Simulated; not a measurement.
# CuSn: one candidate of a structure search, part 2 of 2

Where does this trial cell of CuSn go when cell and atoms are let free?

DFT PBE, scalar-relativistic, plane waves, PAW. Earlier steps stand in the parts before.

**4. Variant: basis.precision f64, eigensolver.kind davidson**

File input.yaml:

```yaml
crystal:
  lattice:
    - [3.3530910868, 3.1e-09, 0.0]
    - [-1.6765455461, 2.9038620608, 0.0]
    - [0.0, 0.0, 4.0584973099]
  atoms:
    - { symbol: Cu, position: [0.6666666667, 0.3333333333, 0.5] }
    - { symbol: Sn, position: [0.3333333333, 0.6666666667, 0.0] }
basis:
  ecutwfc: 420
  precision: f64
kpoints:
  mp_grid: { grid: [24, 24, 12] }
hamiltonian:
  xc: pbe
scf:
  occupations: { method: gaussian, width: 0.1 }
  eigensolver: { kind: davidson }
output:
  forces: true
  eigenvalues: true
  stress: true
```

On the command line:

```console
$ dft run input.yaml --threads 1 --pin off --max-ram 2560MiB --backend cpu --events-out ev --progress --plain --runs-dir out
```

What it wrote:

```text
Warning: RAYON_NUM_THREADS=1 ignored (pool sized by the plan → 1); use --threads N
Engine: dft, x86_64-unknown-linux-gnu
Pseudopotentials: kind: paw
Pseudopotential: Cu, paw, valence charge 19, recommended cutoff 420 eV (normal), Cu.paw
Pseudopotential: Sn, paw, valence charge 14, recommended cutoff 420 eV (normal), Sn.paw
Functional definition: PBE
  parameter kappa = 0.804
  parameter beta = 0.06672455060314922
  exchange = pbe_x(kappa = kappa, mu = beta*pi^2/3)
  correlation = pbe_c(beta = beta)
Crystal: 2 atoms, lattice volume = 39.517 Å³
Basis set: ecut = 420 eV, 769 PW (Γ), exchange–correlation on 48×48×60 points (8 copies of the dense FFT grid, shifted against one another)
Bands: 21, of which v1, the nominal top of the filled ones, is band 17 counted from 1 (16 counted from 0)
Symmetry: 12 space group operations
Space group: P-6m2 (ITA 187), of the structure as read, at distance tolerance 3.4e-5 Å
k-points: 427 of 6912 (time reversal used)
Non-local potential: Cu, projectors of the file, l = 0: 3, l = 1: 2, l = 2: 3, l = 3: 1
Non-local potential: Sn, projectors of the file, l = 0: 2, l = 1: 2, l = 2: 2, l = 3: 2
PAW form: soft (Blöchl's): semilocal exchange-correlation on the pseudo side does not see the compensation charge
PAW one-centre angular grid: Cu, 590 points (default); XC on 64 Gauss nodes
PAW one-centre angular grid: Sn, 590 points (default); XC on 64 Gauss nodes
Initial density: superposition of atomic densities (neutral atoms: chi_scale 0, normalization atom), corrected by the library's trained network
Initial wavefunctions: pseudopotential atomic-orbital guess
Functional: x = pbe(κ = 0.804, μ = 0.2195149727645171), c = pbe(β = 0.06672455060314922)
SCF iter   1: F=—  HF=-12648.951890 eV  |F-HF|=—  |Δ(HF+E_count)|=         —  Δρ=3.79e-3  dr2=4.26e-3  ethr=1.77e-3  ⟨swp⟩=9.3  Hψ=39262  notcnv=1
preconditioner: auto → none  [metal: Δε(μ)=0.007 eV  Ē_g=15.885 eV  σ=0.100 eV  W_gap=0.04  n_scr=8 (ndim 8)  ℏωp=29.5 eV  f_vac=0.000  D(μ)=0.83/eV (n_scr^D=2)  sad-step TF]
SCF iter   2: F=—  HF=-12648.951926 eV  |F-HF|=—  |Δ(HF+E_count)|=   3.55e-5  Δρ=1.64e-3  dr2=1.03e-3  ethr=1.29e-5  ⟨swp⟩=3.9  Hψ=21266  notcnv=0  defer=212
SCF iter   3: F=—  HF=-12648.951898 eV  |F-HF|=—  |Δ(HF+E_count)|=   2.80e-5  Δρ=7.69e-4  dr2=1.50e-4  ethr=3.14e-6  ⟨swp⟩=3.2  Hψ=17798  notcnv=0  defer=48
iter 4 solved again at ethr=4.62e-9 eV; its pass at ethr=4.54e-7 eV (dr2=1.53e-6 eV) is discarded
SCF iter   4: F=—  HF=-12648.951876 eV  |F-HF|=—  |Δ(HF+E_count)|=   2.12e-5  Δρ=9.77e-5  dr2=1.35e-6  ethr=4.62e-9  ⟨swp⟩=4.5  Hψ=49168  notcnv=0  defer=1
eigensolver tolerance schedule: the retry pair's looser diagonalisation over-reported the residual by 0.13 of it (diagonalisation noise at 0.13 of the residual, at the tolerance the schedule requests for it); recorded, not acted on — ethr = c·dr2/N_el stays at c = 1.0e-1
SCF iter   5: F=—  HF=-12648.951879 eV  |F-HF|=—  |Δ(HF+E_count)|=   3.02e-6  Δρ=1.50e-5  dr2=4.07e-8  ethr=4.09e-9  ⟨swp⟩=3.0  Hψ=19360  notcnv=0
SCF iter   6: F=-12648.951880 eV  HF=-12648.951880 eV  |F-HF|=6.58e-10  |Δ(HF+E_count)|=   1.23e-7  Δρ=1.64e-6  dr2=6.07e-10  ethr=1.23e-10  ⟨swp⟩=3.6  Hψ=21531  notcnv=0
the search or the solves at the SCF's close seem to have found levels that the self-consistency loop had missed (the run counts 3). By its estimate they hold under 1e-12 electrons; where the run keeps them, the occupations were computed again with them
SCF 1 converged in 6 iterations: F = -12648.951880 eV  dr2 = 6.07e-10
  Residual-converged pass: ⟨swp⟩=3.0  Hψ=20381  notcnv=0  max |occ|·‖R‖ = 6.5e-6 eV (tolerance 6.7e-6 eV)  dr2=6.24e-10  dr2_onsite=2.68e-9  max |Δocc| = 4.4e-9
SCF converged after 6 iterations
Free energy (F): -12648.951880 eV
Harris-Foulkes:  -12648.951880 eV  (|F-HF|=6.58e-10)
Internal energy: -12648.947756 eV  (E = F + TS)
E sigma→0 (E₀):  -12648.949818 eV
Entropy (-TS):   -0.004123 eV (-2.062 meV/atom)
Fermi energy:    12.551292 eV
--- Per-component energies (eV) ---
  E_band       = -500.386505
  E_kinetic    = 486.472773
  E_local      = -5715.223409  (includes V_loc(G=0)·N_el)
  E_nonlocal   = 363.411166
  E_hartree    = 2696.215961
  E_xc         = -470.956360
  E_vxc        = -210.049490  (∫ρ·V_xc dr)
  E_paw        = -5804.757664  (= ΣΔE_a)
  E_vpaw       = -817.428843  (= ΣTr[D̂ρ^β])
  E_aug_tail   = 0.000263  (compensation charges beyond the density's cutoff)
  E_ewald      = -4204.110487
  E_smearing   = -0.004123  (= −TS)
  E_closure    = 0.000000  (closes the sum)
  Σ components = -12648.951880   (vs F -12648.951880, Δ=0.00e0)
--- Forces (eV/Å), atoms counted from 1 ---
  atom   1  Cu     0.00000000     0.00000000     0.00000000
  atom   2  Sn     0.00000000     0.00000000     0.00000000
  max |Σ_I F_I| component: 1.20e-16 eV/Å
--- Stress (GPa, compression-positive) ---
        0.037218       0.000000      -0.000000
        0.000000       0.037218       0.000000
       -0.000000       0.000000      -0.002886
  P = ⅓ Tr σ = 0.0239 GPa (0.239 kbar)
--- Band table (eV; the first three rows and the last of 427) ---
  k-point 0: bands = ["-100.1663", "-57.6244", "-57.5168", "-57.5168", "-9.0114", "-9.0114", "-8.9755", "-8.8817", "-8.8817", "1.5859", "9.0800", "9.5811", "9.5811", "9.7173", "9.7173", "11.0081", "14.1354", "18.7544", "18.7544", "22.1769", "22.1769"]
  k-point 1: bands = ["-100.1663", "-57.6244", "-57.5168", "-57.5168", "-9.0115", "-9.0115", "-8.9737", "-8.8821", "-8.8821", "1.6432", "8.9949", "9.5842", "9.5842", "9.7141", "9.7141", "10.5188", "14.8440", "18.8054", "18.8054", "22.2129", "22.2129"]
  k-point 2: bands = ["-100.1663", "-57.6244", "-57.5168", "-57.5168", "-9.0116", "-9.0116", "-8.9688", "-8.8831", "-8.8831", "1.8116", "8.5745", "9.5931", "9.5931", "9.7053", "9.7053", "9.8627", "16.3245", "18.9512", "18.9512", "22.3190", "22.3190"]
  k-point 426: bands = ["-100.1662", "-57.6242", "-57.5184", "-57.5184", "-8.9505", "-8.9446", "-8.9432", "-8.9372", "-8.8484", "6.7810", "8.5422", "8.9910", "9.6452", "9.7085", "9.9126", "10.8752", "11.9219", "12.2480", "12.9384", "14.1756", "27.5805"]
```

It took 29 s on 1 thread of Intel Xeon Platinum 8488C (Sapphire Rapids), shared host; peak memory 0.55 GiB.

```csv
run,ending,energy change,pressure (GPa),gap (eV),force (eV/Å),cycles,time
step 3,converged,0,0.0,0.00,0.00,-,3.9 min
variant,converged,0.0 meV/atom,0.0,0.00,0.00,6,29 s
```

With the changed arithmetic precision and solver the energy agrees within 0.5 meV/atom.

**5. Outcome**

This closing draws on all 2 parts. Changes of volume or cell count from the first structure of part 1.

```
                              quantity                                                                       value
symmetry at the end (tolerance 0.05 Å)                                                 space group P-6m2 (No. 187)
                     conventional cell  a = 3.353 Å, b = 3.353 Å, c = 4.058 Å, α = 90.00°, β = 90.00°, γ = 120.00°
                                volume                                                               19.76 Å³/atom
     energy over the elements, grey Sn                                                               +0.22 eV/atom
                       gap on the mesh                                                                none (metal)
```

What this shows: The space group P-6m2 (No. 187) is kept, and the volume per atom shrinks by 3.3 % from the first guess. With a positive formation energy it can't be a ground state. No finished test with a distortion of lower symmetry is shown, so the end may be a saddle point.
